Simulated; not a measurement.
# Sc2Si3Se: a trial structure relaxed

The task: take a trial cell of Sc2Si3Se to zero force and stress.

Program: an electronic-structure code. Level of theory: DFT PBE, scalar-relativistic, plane waves, PAW. These are calculated values, not measurements.

## Step 1: The starting structure

It takes space group P6/mmm (No. 191, hexagonal). The conventional cell has a = 4.140 Å, b = 4.140 Å, c = 8.411 Å, α = 90.00°, β = 90.00°, γ = 120.00°. Around Sc (site symmetry 6mm) lie 6 Si at 2.49 Å and 1 Sc at 2.75 Å and 1 Se at 2.83 Å. Si (site symmetry mmm) is surrounded by 4 Si at 2.07 Å and 4 Sc at 2.49 Å. Se (site symmetry 6/mmm) is surrounded by 2 Sc at 2.83 Å.

Structure file:

```
CELL_PARAMETERS angstrom
4.13973 0.00000 0.00000
-2.06986 3.58511 0.00000
0.00000 0.00000 8.41142
ATOMIC_POSITIONS crystal
Sc 0.00000 0.00000 0.33650
Sc 0.00000 0.00000 0.66350
Si 0.50000 0.00000 0.50000
Si 0.00000 0.50000 0.50000
Si 0.50000 0.50000 0.50000
Se 0.00000 0.00000 0.00000
```

A structure generator made this guess: random cell by space group and Wyckoff sites (P6/mmm, No. 191). Its size is a rough estimate.

## Step 2: Probe: one point on a coarse mesh

The input, input.yaml:

```yaml
crystal:
  lattice:
    - [4.13972946, 0.0, 0.0]
    - [-2.06986473, 3.58511088, 0.0]
    - [0.0, 0.0, 8.41141938]
  atoms:
    - { symbol: Sc, position: [0.0, 0.0, 0.33649817] }
    - { symbol: Sc, position: [0.0, 0.0, 0.66350183] }
    - { symbol: Si, position: [0.5, 0.0, 0.5] }
    - { symbol: Si, position: [0.0, 0.5, 0.5] }
    - { symbol: Si, position: [0.5, 0.5, 0.5] }
    - { symbol: Se, position: [0.0, 0.0, 0.0] }
basis:
  ecutwfc: 420
kpoints:
  mp_grid: { grid: [6, 6, 2] }
hamiltonian:
  xc: pbe
scf:
  occupations: { method: gaussian, width: 0.1 }
  lower_state_search: "off"
output:
  forces: true
  stress: true
  eigenvalues: true
```

Run with:

```
$ dft run input.yaml --threads 1 --pin off --max-ram 2560MiB --backend cpu --events-out ev --progress --plain --runs-dir out
```

Log, shortened:

```text
Warning: RAYON_NUM_THREADS=1 ignored (pool sized by the plan → 1); use --threads N
[...]
Pseudopotentials: kind: paw
Pseudopotential: Sc, paw, valence charge 11, recommended cutoff 420 eV (normal), Sc.paw
Pseudopotential: Si, paw, valence charge 4, recommended cutoff 420 eV (normal), Si.paw
Pseudopotential: Se, paw, valence charge 16, recommended cutoff 420 eV (normal), Se.paw
Functional definition: PBE
[...]
Crystal: 6 atoms, lattice volume = 124.837 Å³
Basis set: ecut = 420 eV, 2417 PW (Γ), exchange–correlation on 60×60×120 points (8 copies of the dense FFT grid, shifted against one another)
Bands: 31, of which v1, the nominal top of the filled ones, is band 25 counted from 1 (24 counted from 0)
Symmetry: 24 space group operations
Space group: P6/mmm (ITA 191), of the structure as read, at distance tolerance 5.0e-5 Å
k-points: 14 of 72
[...]
SCF iter   1: F=—  HF=-11642.662655 eV  |F-HF|=—  |Δ(HF+E_count)|=         —  Δρ=9.87e-3  dr2=8.66e-1  ethr=1.77e-3  ⟨swp⟩=7.6  Hψ=2138  notcnv=0
[...]
SCF iter   8: F=-11642.596951 eV  HF=-11642.596951 eV  |F-HF|=2.13e-9  |Δ(HF+E_count)|=   7.97e-9  Δρ=1.76e-6  dr2=6.31e-9  ethr=2.00e-10  ⟨swp⟩=9.3  Hψ=1821  notcnv=0
[...]
SCF converged after 8 iterations
Free energy (F): -11642.596951 eV
[...]
E sigma→0 (E₀):  -11642.587736 eV
Entropy (-TS):   -0.018430 eV (-3.072 meV/atom)
Fermi energy:    7.926502 eV
[...]
--- Forces (eV/Å), atoms counted from 1 ---
  atom   1  Sc     0.00000000    -0.00000000    -6.13805427
  atom   2  Sc     0.00000000     0.00000000     6.13805427
  atom   3  Si    -0.00000000    -0.00000000    -0.00000000
  atom   4  Si    -0.00000000     0.00000000     0.00000000
  atom   5  Si    -0.00000000    -0.00000000     0.00000000
  atom   6  Se     0.00000000     0.00000000     0.00000000
[...]
--- Stress (GPa, compression-positive) ---
       50.916887       0.000000      -0.000000
        0.000000      50.916887       0.000000
       -0.000000       0.000000       9.003850
  P = ⅓ Tr σ = 36.9459 GPa (369.459 kbar)
--- Band table (eV; the first three rows and the last of 14) ---
[...]
```

Run time: 12 s. Hardware: 1 thread of AMD EPYC, shared host; peak memory 0.46 GiB.

From the probe: pressure 36.9 GPa, largest force 6.14 eV/Å, gap on this mesh none (metal). A cheap, loose relaxation comes first.

## Step 3: A loose first relaxation

input.yaml: that of step 2 with these lines changed.

```diff
@@ -25 +25,6 @@
   eigenvalues: true
+relax:
+  adjacent_minimum: "off"
+  f_tol: 0.04
+  max_steps: 70
+  cell: { stress_tol: 0.4 }
```

Run with:

```
$ dft run input.yaml --threads 1 --pin off --max-ram 2560MiB --backend cpu --events-out ev --progress --plain --runs-dir out
```

Log:

```text
Warning: RAYON_NUM_THREADS=1 ignored (pool sized by the plan → 1); use --threads N
Engine: dft, x86_64-unknown-linux-gnu
[... 5 set-up lines as earlier in the session ...]
  parameter kappa = 0.804
  parameter beta = 0.06672455060314922
  exchange = pbe_x(kappa = kappa, mu = beta*pi^2/3)
  correlation = pbe_c(beta = beta)
Crystal: 6 atoms, lattice volume = 124.837 Å³
Basis set: ecut = 420 eV, 2417 PW (Γ), exchange–correlation on 60×60×120 points (8 copies of the dense FFT grid, shifted against one another)
Bands: 31, of which v1, the nominal top of the filled ones, is band 25 counted from 1 (24 counted from 0)
[... 2 set-up lines as earlier in the session ...]
k-points: 14 of 72
Non-local potential: Sc, projectors of the file, l = 0: 3, l = 1: 2, l = 2: 3, l = 3: 1
Non-local potential: Si, projectors of the file, l = 0: 2, l = 1: 2, l = 2: 2
Non-local potential: Se, projectors of the file, l = 0: 2, l = 1: 2, l = 2: 3, l = 3: 1
PAW form: soft (Blöchl's): semilocal exchange-correlation on the pseudo side does not see the compensation charge
PAW one-centre angular grid: Sc, 590 points (default); XC on 64 Gauss nodes
PAW one-centre angular grid: Si, 110 points (default); XC on 64 Gauss nodes
PAW one-centre angular grid: Se, 590 points (default); XC on 64 Gauss nodes
Initial density: superposition of atomic densities (neutral atoms: chi_scale 0, normalization atom), corrected by the library's trained network
Initial wavefunctions: pseudopotential atomic-orbital guess
Functional: x = pbe(κ = 0.804, μ = 0.2195149727645171), c = pbe(β = 0.06672455060314922)
SCF iter   1: F=—  HF=-11642.662658 eV  |F-HF|=—  |Δ(HF+E_count)|=         —  Δρ=9.87e-3  dr2=8.66e-1  ethr=1.77e-3  ⟨swp⟩=7.6  Hψ=2126  notcnv=0
preconditioner: auto → LDOS  [metal: Δε(μ)=0.059 eV  Ē_g=6.786 eV  σ=0.100 eV  W_gap=0.30  n_scr=36 (ndim 8)  ℏωp=16.3 eV  f_vac=0.058  D(μ)=3.75/eV (n_scr^D=36)  β→1.0]
SCF iter   2: F=—  HF=-11642.602952 eV  |F-HF|=—  |Δ(HF+E_count)|=   5.97e-2  Δρ=3.70e-3  dr2=2.39e-2  ethr=1.73e-3  ⟨swp⟩=2.6  Hψ=654  notcnv=0  defer=9
SCF iter   3: F=—  HF=-11642.598709 eV  |F-HF|=—  |Δ(HF+E_count)|=   4.24e-3  Δρ=1.74e-3  dr2=7.11e-3  ethr=4.78e-5  ⟨swp⟩=2.1  Hψ=758  notcnv=0  defer=9
SCF iter   4: F=—  HF=-11642.596993 eV  |F-HF|=—  |Δ(HF+E_count)|=   1.72e-3  Δρ=3.80e-4  dr2=2.21e-4  ethr=1.42e-5  ⟨swp⟩=2.0  Hψ=673  notcnv=0  defer=9
SCF iter   5: F=—  HF=-11642.596942 eV  |F-HF|=—  |Δ(HF+E_count)|=   5.14e-5  Δρ=7.60e-5  dr2=1.12e-5  ethr=4.43e-7  ⟨swp⟩=2.1  Hψ=679  notcnv=0  defer=9
SCF iter   6: F=—  HF=-11642.596951 eV  |F-HF|=—  |Δ(HF+E_count)|=   9.34e-6  Δρ=1.64e-5  dr2=1.70e-6  ethr=2.25e-8  ⟨swp⟩=2.0  Hψ=594  notcnv=0  defer=6
SCF iter   7: F=—  HF=-11642.596951 eV  |F-HF|=—  |Δ(HF+E_count)|=   6.29e-9  Δρ=5.98e-6  dr2=1.22e-7  ethr=3.40e-9  ⟨swp⟩=2.0  Hψ=736  notcnv=0  defer=6
SCF iter   8: F=-11642.596951 eV  HF=-11642.596951 eV  |F-HF|=2.23e-9  |Δ(HF+E_count)|=   7.93e-9  Δρ=1.77e-6  dr2=6.44e-9  ethr=2.00e-10  ⟨swp⟩=9.4  Hψ=1832  notcnv=0
SCF 1 converged in 8 iterations: F = -11642.596951 eV  dr2 = 6.44e-9
relax step   1: F+E_penalty+E_count = -11642.59695096 eV  Δ(F+E_penalty+E_count) = +0.000e0 eV  max|allowed force component| = 6.138e0 eV/Å  Δτ_max = 0.0000 Å  P = +36.946 GPa  Ω = 124.837 Å³  (8 SCF iters, dr2 threshold 1.00e-7 eV, accepted)
Crystal: 6 atoms, lattice volume = 137.012 Å³
Basis set: ecut = 420 eV, 2687 PW (Γ), exchange–correlation on 60×60×120 points (8 copies of the dense FFT grid, shifted against one another)
Initial density: handed on by an earlier stage of this run
Initial wavefunctions: those handed on with the density
SCF iter   1: F=—  HF=-11647.848488 eV  |F-HF|=—  |Δ(HF+E_count)|=         —  Δρ=2.47e-2  dr2=5.01e0  ethr=3.10e-3  ⟨swp⟩=8.0  Hψ=1951  notcnv=0
preconditioner: auto → LDOS  [metal: Δε(μ)=0.057 eV  Ē_g=6.619 eV  σ=0.100 eV  W_gap=0.29  n_scr=36 (ndim 8)  ℏωp=15.5 eV  f_vac=0.073  D(μ)=2.94/eV (n_scr^D=22)  β→1.0]
SCF iter   2: F=—  HF=-11650.752669 eV  |F-HF|=—  |Δ(HF+E_count)|=    2.90e0  Δρ=7.65e-2  dr2=5.50e1  ethr=3.10e-3  ⟨swp⟩=4.2  Hψ=1063  notcnv=0  defer=11  recentre
SCF iter   3: F=—  HF=-11647.225794 eV  |F-HF|=—  |Δ(HF+E_count)|=    3.53e0  Δρ=1.61e-2  dr2=2.50e0  ethr=3.10e-3  ⟨swp⟩=3.7  Hψ=1076  notcnv=0  defer=13
SCF iter   4: F=—  HF=-11646.829560 eV  |F-HF|=—  |Δ(HF+E_count)|=   3.96e-1  Δρ=8.78e-3  dr2=8.09e-1  ethr=3.10e-3  ⟨swp⟩=2.4  Hψ=635  notcnv=0  defer=9
SCF iter   5: F=—  HF=-11646.727912 eV  |F-HF|=—  |Δ(HF+E_count)|=   1.02e-1  Δρ=1.46e-3  dr2=4.28e-3  ethr=1.62e-3  ⟨swp⟩=1.8  Hψ=556  notcnv=0  defer=9
SCF iter   6: F=—  HF=-11646.738203 eV  |F-HF|=—  |Δ(HF+E_count)|=   1.03e-2  Δρ=4.65e-3  dr2=1.99e-1  ethr=8.55e-6  ⟨swp⟩=2.8  Hψ=864  notcnv=0  defer=7
SCF iter   7: F=—  HF=-11646.730086 eV  |F-HF|=—  |Δ(HF+E_count)|=   8.12e-3  Δρ=1.83e-3  dr2=2.02e-2  ethr=8.55e-6  ⟨swp⟩=2.5  Hψ=768  notcnv=0  defer=7
SCF iter   8: F=—  HF=-11646.729295 eV  |F-HF|=—  |Δ(HF+E_count)|=   7.91e-4  Δρ=1.13e-3  dr2=9.57e-3  ethr=8.55e-6  ⟨swp⟩=1.5  Hψ=482  notcnv=0  defer=7
SCF iter   9: F=—  HF=-11646.729035 eV  |F-HF|=—  |Δ(HF+E_count)|=   2.61e-4  Δρ=7.00e-4  dr2=4.52e-3  ethr=8.55e-6  ⟨swp⟩=2.0  Hψ=480  notcnv=0  defer=7
SCF iter  10: F=—  HF=-11646.728830 eV  |F-HF|=—  |Δ(HF+E_count)|=   2.05e-4  Δρ=2.53e-4  dr2=5.49e-4  ethr=8.55e-6  ⟨swp⟩=1.0  Hψ=427  notcnv=0  defer=7
SCF iter  11: F=—  HF=-11646.728885 eV  |F-HF|=—  |Δ(HF+E_count)|=   5.46e-5  Δρ=1.28e-4  dr2=1.48e-4  ethr=1.10e-6  ⟨swp⟩=1.0  Hψ=430  notcnv=0  defer=7
SCF iter  12: F=—  HF=-11646.728878 eV  |F-HF|=—  |Δ(HF+E_count)|=   7.18e-6  Δρ=2.91e-5  dr2=7.68e-6  ethr=2.97e-7  ⟨swp⟩=1.4  Hψ=435  notcnv=0  defer=7
SCF iter  13: F=-11646.728877 eV  HF=-11646.728877 eV  |F-HF|=5.23e-7  |Δ(HF+E_count)|=   4.67e-7  Δρ=7.86e-6  dr2=5.51e-7  ethr=1.20e-9  ⟨swp⟩=7.6  Hψ=2001  notcnv=0
SCF 2 converged in 13 iterations: F = -11646.728877 eV  dr2 = 5.51e-7
relax step   2: F+E_penalty+E_count = -11646.72887656 eV  Δ(F+E_penalty+E_count) = -4.132e0 eV  max|allowed force component| = 3.185e0 eV/Å  Δτ_max = 0.1317 Å  P = +17.856 GPa  Ω = 137.012 Å³  energy of the carried Pulay correction = -2.176e-3 eV  (13 SCF iters, dr2 threshold 6.00e-7 eV, accepted)
Crystal: 6 atoms, lattice volume = 144.795 Å³
Basis set: ecut = 420 eV, 2877 PW (Γ), exchange–correlation on 60×60×120 points (8 copies of the dense FFT grid, shifted against one another)
iter 1 solved again at ethr=1.94e-3 eV; its pass at ethr=3.10e-3 eV (dr2=9.72e-1 eV) is discarded
SCF iter   1: F=—  HF=-11649.076276 eV  |F-HF|=—  |Δ(HF+E_count)|=         —  Δρ=1.27e-2  dr2=9.72e-1  ethr=1.94e-3  ⟨swp⟩=1.0  Hψ=2700  notcnv=0
preconditioner: auto → LDOS  [metal: Δε(μ)=0.073 eV  Ē_g=6.362 eV  σ=0.100 eV  W_gap=0.37  n_scr=34 (ndim 8)  ℏωp=15.1 eV  f_vac=0.083  D(μ)=5.06/eV (n_scr^D=36)  β→1.0]
SCF iter   2: F=—  HF=-11649.440746 eV  |F-HF|=—  |Δ(HF+E_count)|=   3.64e-1  Δρ=3.51e-2  dr2=8.53e0  ethr=1.94e-3  ⟨swp⟩=4.5  Hψ=1061  notcnv=0  recentre
SCF iter   3: F=—  HF=-11648.909537 eV  |F-HF|=—  |Δ(HF+E_count)|=   5.31e-1  Δρ=6.62e-3  dr2=3.01e-1  ethr=1.94e-3  ⟨swp⟩=3.7  Hψ=996  notcnv=0  defer=10
SCF iter   4: F=—  HF=-11648.849356 eV  |F-HF|=—  |Δ(HF+E_count)|=   6.02e-2  Δρ=1.89e-3  dr2=3.23e-2  ethr=6.02e-4  ⟨swp⟩=2.5  Hψ=696  notcnv=0  defer=9
SCF iter   5: F=—  HF=-11648.845253 eV  |F-HF|=—  |Δ(HF+E_count)|=   4.10e-3  Δρ=1.11e-3  dr2=9.38e-3  ethr=6.45e-5  ⟨swp⟩=1.9  Hψ=713  notcnv=0  defer=9
SCF iter   6: F=—  HF=-11648.843764 eV  |F-HF|=—  |Δ(HF+E_count)|=   1.49e-3  Δρ=5.25e-4  dr2=2.03e-3  ethr=1.88e-5  ⟨swp⟩=2.0  Hψ=488  notcnv=0  defer=9
SCF iter   7: F=—  HF=-11648.843433 eV  |F-HF|=—  |Δ(HF+E_count)|=   3.31e-4  Δρ=2.30e-4  dr2=4.05e-4  ethr=4.05e-6  ⟨swp⟩=2.0  Hψ=729  notcnv=0  defer=9
SCF iter   8: F=—  HF=-11648.843428 eV  |F-HF|=—  |Δ(HF+E_count)|=   5.12e-6  Δρ=6.84e-5  dr2=1.22e-5  ethr=8.10e-7  ⟨swp⟩=2.0  Hψ=768  notcnv=0  defer=9
SCF iter   9: F=—  HF=-11648.843428 eV  |F-HF|=—  |Δ(HF+E_count)|=   1.05e-8  Δρ=3.62e-5  dr2=4.95e-6  ethr=2.44e-8  ⟨swp⟩=2.4  Hψ=776  notcnv=0  defer=9
SCF iter  10: F=-11648.843428 eV  HF=-11648.843428 eV  |F-HF|=1.40e-7  |Δ(HF+E_count)|=   1.82e-7  Δρ=1.10e-5  dr2=3.12e-7  ethr=1.20e-9  ⟨swp⟩=8.1  Hψ=2510  notcnv=0
SCF 3 converged in 10 iterations: F = -11648.843428 eV  dr2 = 3.12e-7
relax step   3: F+E_penalty+E_count = -11648.84342793 eV  Δ(F+E_penalty+E_count) = -2.115e0 eV  max|allowed force component| = 7.298e-1 eV/Å  Δτ_max = 0.1256 Å  P = +9.436 GPa  Ω = 144.795 Å³  energy of the carried Pulay correction = -3.464e-3 eV  (10 SCF iters, dr2 threshold 6.00e-7 eV, accepted)
[... 14 lines left out ...]
relax step   4: F+E_penalty+E_count = -11649.49899219 eV  Δ(F+E_penalty+E_count) = -6.556e-1 eV  max|allowed force component| = 6.673e-1 eV/Å  Δτ_max = 0.0269 Å  P = +3.057 GPa  Ω = 156.428 Å³  energy of the carried Pulay correction = -5.259e-3 eV  (9 SCF iters, dr2 threshold 6.00e-7 eV, accepted)
[... 13 lines left out ...]
relax step   5: F+E_penalty+E_count = -11649.59465112 eV  Δ(F+E_penalty+E_count) = -9.566e-2 eV  max|allowed force component| = 2.157e-1 eV/Å  Δτ_max = 0.0428 Å  P = +0.754 GPa  Ω = 162.333 Å³  energy of the carried Pulay correction = -6.115e-3 eV  (8 SCF iters, dr2 threshold 6.00e-7 eV, accepted)
[... 11 lines left out ...]
relax step   6: F+E_penalty+E_count = -11649.60141711 eV  Δ(F+E_penalty+E_count) = -6.766e-3 eV  max|allowed force component| = 4.575e-3 eV/Å  Δτ_max = 0.0121 Å  P = +0.025 GPa  Ω = 164.230 Å³  energy of the carried Pulay correction = -6.383e-3 eV  (6 SCF iters, dr2 threshold 6.00e-7 eV, accepted)
[... 13 lines left out ...]
relax step   7: F+E_penalty+E_count = -11649.64340283 eV  Δ(F+E_penalty+E_count) = -4.199e-2 eV  max|allowed force component| = 4.367e-3 eV/Å  Δτ_max = 0.0000 Å  P = +0.349 GPa  Ω = 164.230 Å³  stress off target by 4.83e-1 GPa  SCF on the basis re-selected at this cell (its energy is not comparable with the rows above)  (8 SCF iters)
[... 11 lines left out ...]
relax step   8: F+E_penalty+E_count = -11649.64502523 eV  Δ(F+E_penalty+E_count) = -1.622e-3 eV  max|allowed force component| = 4.173e-3 eV/Å  Δτ_max = 0.0015 Å  P = +0.018 GPa  Ω = 165.284 Å³  energy of the carried Pulay correction = -1.134e-4 eV  (5 SCF iters, dr2 threshold 5.83e-7 eV, accepted)
iter 1 solved again at ethr=2.13e-7 eV; its pass at ethr=3.10e-3 eV (dr2=1.06e-4 eV) is discarded
SCF iter   1: F=—  HF=-11649.644277 eV  |F-HF|=—  |Δ(HF+E_count)|=         —  Δρ=9.40e-5  dr2=4.81e-7  ethr=2.13e-7  ⟨swp⟩=4.1  Hψ=3171  notcnv=0
preconditioner: auto → LDOS  [metal: Δε(μ)=0.084 eV  Ē_g=5.913 eV  σ=0.100 eV  W_gap=0.43  n_scr=34 (ndim 8)  ℏωp=14.1 eV  f_vac=0.149  D(μ)=6.24/eV (n_scr^D=42)  β→1.0]
SCF iter   2: F=—  HF=-11649.645110 eV  |F-HF|=—  |Δ(HF+E_count)|=   8.33e-4  Δρ=8.31e-6  dr2=2.26e-7  ethr=9.61e-10  ⟨swp⟩=3.0  Hψ=942  notcnv=0
SCF iter   3: F=—  HF=-11649.645109 eV  |F-HF|=—  |Δ(HF+E_count)|=   3.14e-7  Δρ=5.73e-6  dr2=1.32e-7  ethr=4.52e-10  ⟨swp⟩=2.0  Hψ=756  notcnv=0
SCF iter   4: F=—  HF=-11649.645110 eV  |F-HF|=—  |Δ(HF+E_count)|=   3.07e-7  Δρ=2.86e-6  dr2=1.91e-8  ethr=2.64e-10  ⟨swp⟩=2.0  Hψ=596  notcnv=0
SCF iter   5: F=—  HF=-11649.645110 eV  |F-HF|=—  |Δ(HF+E_count)|=   2.32e-7  Δρ=2.10e-6  dr2=5.32e-9  ethr=3.83e-11  ⟨swp⟩=2.0  Hψ=696  notcnv=0
SCF iter   6: F=-11649.645110 eV  HF=-11649.645110 eV  |F-HF|=4.94e-8  |Δ(HF+E_count)|=   2.18e-7  Δρ=8.51e-7  dr2=8.65e-10  ethr=7.68e-12  ⟨swp⟩=5.6  Hψ=1520  notcnv=0
SCF 9 converged in 6 iterations: F = -11649.645110 eV  dr2 = 8.65e-10
relax step   9: F+E_penalty+E_count = -11649.64510984 eV  Δ(F+E_penalty+E_count) = -8.461e-5 eV  max|allowed force component| = 4.130e-3 eV/Å  Δτ_max = 0.0000 Å  P = +0.018 GPa  Ω = 165.284 Å³  stress off target by 2.78e-2 GPa  SCF on the basis re-selected at this cell (its energy is not comparable with the rows above)  (6 SCF iters)
basis re-selected at this cell: Δ(F+E_penalty+E_count) = -8.461e-5 eV, ΔP = -0.000 GPa vs the last step (what re-selecting the basis moved, of the pressure what is left beyond the Pulay correction that the steps carried, after the strain that the cell walked since its last selection, with what the two solves' SCF thresholds leave and, on support functions, any second-order correction that the steps lacked; it is no measure of the basis error at this ecutwfc). This SCF's stress stands 2.78e-2 GPa from its target on what of the cell is left free (relax.cell.stress_tol is 4.00e-1 GPa) and its largest allowed force component is 4.13e-3 eV/Å (relax.f_tol is 4.00e-2 eV/Å): within both
SCF converged after 6 iterations
Free energy (F): -11649.645110 eV
Harris-Foulkes:  -11649.645110 eV  (|F-HF|=4.94e-8)
Internal energy: -11649.613932 eV  (E = F + TS)
E sigma→0 (E₀):  -11649.629521 eV
Entropy (-TS):   -0.031177 eV (-5.196 meV/atom)
Fermi energy:    5.405923 eV
--- Per-component energies (eV) ---
  E_band       = -852.606423
  E_kinetic    = 765.622096
  E_local      = -5668.463323  (includes V_loc(G=0)·N_el)
  E_nonlocal   = -353.953631
  E_hartree    = 2461.080063
  E_xc         = -480.125573
  E_vxc        = -498.810776  (∫ρ·V_xc dr)
  E_paw        = -5359.576898  (= ΣΔE_a)
  E_vpaw       = -19.160378  (= ΣTr[D̂ρ^β])
  E_aug_tail   = -0.000518  (compensation charges beyond the density's cutoff)
  E_ewald      = -3014.196149
  E_smearing   = -0.031177  (= −TS)
  E_closure    = -0.000000  (closes the sum)
  Σ components = -11649.645110   (vs F -11649.645110, Δ=0.00e0)
--- Forces (eV/Å), atoms counted from 1 ---
  atom   1  Sc    -0.00000000     0.00000000     0.00412995
  atom   2  Sc     0.00000000    -0.00000000    -0.00412995
  atom   3  Si     0.00000000     0.00000000     0.00000000
  atom   4  Si     0.00000000     0.00000000    -0.00000000
  atom   5  Si     0.00000000    -0.00000000     0.00000000
  atom   6  Se     0.00000000    -0.00000000     0.00000000
  max |Σ_I F_I| component: 1.33e-29 eV/Å
--- Stress (GPa, compression-positive) ---
        0.027825      -0.000000       0.000000
        0.000000       0.027825      -0.000000
        0.000000      -0.000000      -0.002290
  P = ⅓ Tr σ = 0.0178 GPa (0.178 kbar)
--- Band table (eV; the first three rows and the last of 14) ---
  k-point 0: bands = ["-44.5862", "-44.5678", "-41.2320", "-41.2152", "-41.2152", "-41.2064", "-41.2064", "-23.3285", "-23.2356", "-23.2356", "-23.2132", "-23.2132", "-23.1583", "-6.7603", "-6.3373", "-0.4419", "0.6930", "0.6930", "0.7782", "1.2407", "1.2407", "2.6062", "4.2600", "4.2600", "4.7517", "5.2986", "5.2986", "6.4056", "6.9567", "6.9567", "7.9575"]
  k-point 1: bands = ["-44.5849", "-44.5691", "-41.2320", "-41.2152", "-41.2152", "-41.2064", "-41.2064", "-23.3253", "-23.2352", "-23.2352", "-23.2136", "-23.2136", "-23.1618", "-6.6403", "-6.4605", "-0.4418", "0.6939", "0.6939", "0.9073", "1.2505", "1.2505", "2.1586", "4.1904", "4.1904", "5.1566", "5.2825", "5.2825", "6.9748", "7.6231", "7.6231", "7.8163"]
  k-point 2: bands = ["-44.5861", "-44.5677", "-41.2320", "-41.2152", "-41.2152", "-41.2064", "-41.2064", "-23.3281", "-23.2370", "-23.2360", "-23.2141", "-23.2135", "-23.1583", "-6.6262", "-6.2607", "-1.7294", "0.0121", "0.6591", "1.0015", "2.2419", "2.5876", "2.6231", "3.8871", "4.2222", "4.8507", "5.1890", "5.4390", "6.6516", "6.8342", "6.9337", "7.9332"]
  k-point 13: bands = ["-44.5847", "-44.5690", "-41.2319", "-41.2152", "-41.2152", "-41.2064", "-41.2064", "-23.3236", "-23.2392", "-23.2392", "-23.2162", "-23.2162", "-23.1614", "-6.3898", "-4.6786", "-4.6786", "-2.0337", "2.4674", "2.8570", "2.8570", "2.8797", "2.8797", "3.7373", "3.7373", "4.8497", "5.7885", "6.7728", "6.7728", "6.9663", "6.9663", "6.9677"]
--- Relaxed structure (7 steps of the walk, 7 accepted, 2 SCFs on fresh bases) ---
  F+E_penalty+E_count = -11649.64510984 eV   max|allowed force component| = 4.130e-3 eV/Å   (the final SCF, on the basis selected at the relaxed cell)
  cell:  # Å, volume = 165.2842 Å³
    - [4.864154701359732, -3.422864472987652e-34, 0.0]
    - [-2.432077350679866, 4.212481539315037, 8.888558714899183e-18]
    - [0.0, 2.0854416381241182e-17, 8.066515996694642]
  atoms:
    - { symbol: Sc, position: [-6.697162760712377e-19, -1.3394325521424762e-18, 0.30564532800472516] }
    - { symbol: Sc, position: [6.697162760712379e-19, 1.339432552142475e-18, 0.6943546719952748] }
    - { symbol: Si, position: [0.5, 0.0, 0.5] }
    - { symbol: Si, position: [-1.2376562476658459e-18, 0.5, 0.5] }
    - { symbol: Si, position: [0.5, 0.5, 0.5] }
    - { symbol: Se, position: [-1.8141849735517188e-34, -2.909845995122198e-35, 9.273015376718553e-69] }
```

Run time: 96 s. Hardware: 1 thread of AMD EPYC, shared host; peak memory 0.49 GiB.

The steps of the relaxation:

```
step  E - E(step 1) (eV/cell)  largest force component (eV/Å)  pressure (GPa)  volume (Å³)
   1                   0.0000                          6.1381           36.95       124.84
   2                  -4.1319                          3.1847           17.86       137.01
   3                  -6.2465                          0.7298            9.44       144.80
   4                  -6.9020                          0.6673            3.06       156.43
   5                  -6.9977                          0.2157            0.75       162.33
   6                  -7.0045                          0.0046            0.03       164.23
   7                  -7.0465                          0.0044            0.35       164.23
   8                  -7.0481                          0.0042            0.02       165.28
   9                  -7.0482                          0.0041            0.02       165.28
```

Step 1 is the start. Steps 7, 9 each repeat the geometry before them on a plane-wave basis chosen anew, so the energy can jump there without any move.

|  | before | after | change |
| --- | --- | --- | --- |
| a (Å) | 4.140 | 4.864 | +17.5 % |
| b (Å) | 4.140 | 4.864 | +17.5 % |
| c (Å) | 8.411 | 8.067 | -4.1 % |
| volume (Å³/atom) | 20.81 | 27.55 | +32.4 % |
| shortest distance (Å) | 2.070 | 2.432 | +17.5 % |
| space group (0.01 Å) | P6/mmm | P6/mmm | same |

Forces and stress were held to the start's 24 operations: a distortion of lower symmetry was not tested.

[end of part 1 of 2]
